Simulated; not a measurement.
# Al3Pt2: the cost of one run

Program: an electronic-structure code. Level of theory: DFT PBE, scalar-relativistic, plane waves, PAW. These are calculated values, not measurements.

5 further runs of the same task are left out: 5 set aside as unsound or not needed.

**1. The structure to begin with**

Symmetry: P-3m1, No. 164, trigonal system. The conventional cell has a = 4.207 Å, b = 4.207 Å, c = 5.189 Å, α = 90.00°, β = 90.00°, γ = 120.00°. Around Al (site symmetry -3m) lie 6 Pt at 2.58 Å. Around Al (site symmetry 3m) lie 5 Pt at 2.49 to 2.69 Å and 3 Al at 2.87 Å. Pt (site symmetry 3m) has 8 Al at 2.49 to 2.69 Å as nearest neighbours.

Structure file:

```cif
data_structure
_symmetry_space_group_name_H-M 'P-3m1'
_symmetry_Int_Tables_number 164
_cell_length_a 4.2071
_cell_length_b 4.2071
_cell_length_c 5.1890
_cell_angle_alpha 90.000
_cell_angle_beta 90.000
_cell_angle_gamma 120.000
_cell_volume 79.54
loop_
_atom_site_label
_atom_site_type_symbol
_atom_site_symmetry_multiplicity
_atom_site_Wyckoff_symbol
_atom_site_fract_x
_atom_site_fract_y
_atom_site_fract_z
_atom_site_occupancy
Al1 Al 1 a 0.00000 0.00000 0.00000 1
Al2 Al 2 d 0.33333 0.66667 0.64683 1
Pt1 Pt 2 d 0.33333 0.66667 0.16613 1
```

Source of the structure: the Materials Project (structure only).

**6. The grid**

The energy is mapped over a normal mode and a strain (zone-centre modes of the cell shown) (x along [1 0 0], y along [1 2 0], z along [0 0 1] of the conventional cell).

- amplitude of mode 14 (319 cm⁻¹), largest displacement in the unstrained cell: 11 values from −0.262 to 0.262 Å
- strain +e along z and -e/2 along x and y: 7 values from −7.00 to 7.00 %

Nothing else is relaxed (the pattern is fixed in fractional coordinates). Energies count from the relaxed high-symmetry cell. Points are written as (first, second).

Displacement patterns for an amplitude of 1 (Å):

```
atom     x1      y1     z1
 Al1  0.000   1.000  0.000
 Al2  0.000  -0.156  0.000
 Al3  0.000  -0.156  0.000
 Pt4  0.000  -0.048  0.000
 Pt5  0.000  -0.048  0.000
```

(The set-up runs are not shown.)

**7. The run at (−0.210 Å, 7.00 %)**

Contents of input.yaml:

```yaml
crystal:
  lattice:
    - [4.0932928163, 0.0, 0.0]
    - [-2.0466464081, 3.544895564, 0.0]
    - [0.0, 0.0, 5.5977705604]
  atoms:
    - { symbol: Al, position: [-0.0285289082, -0.0570578163, 0.0] }
    - { symbol: Al, position: [0.3377710241, 0.6755420482, 0.6469027883] }
    - { symbol: Al, position: [0.6711043574, 0.3422087148, 0.3530972117] }
    - { symbol: Pt, position: [0.3346924463, 0.6693848926, 0.1668829328] }
    - { symbol: Pt, position: [0.6680257796, 0.3360515593, 0.8331170672] }
basis:
  ecutwfc: 420
kpoints:
  mp_grid: { grid: [12, 12, 8] }
hamiltonian:
  xc: pbe
  pseudopotentials: { kind: paw }
scf:
  occupations: { method: gaussian, width: 0.15 }
output:
  forces: true
  stress: true
  eigenvalues: true
```

The run is started by

```
dft run input.yaml --threads 4 --pin off --max-ram 8192MiB --backend cpu --events-out ev --progress --plain --runs-dir out
```

**Question.** How long does this run take on 4 threads of Arm Neoverse N1, shared host, and how much memory does it need?

About 23 s, with a peak of 0.76 GiB.
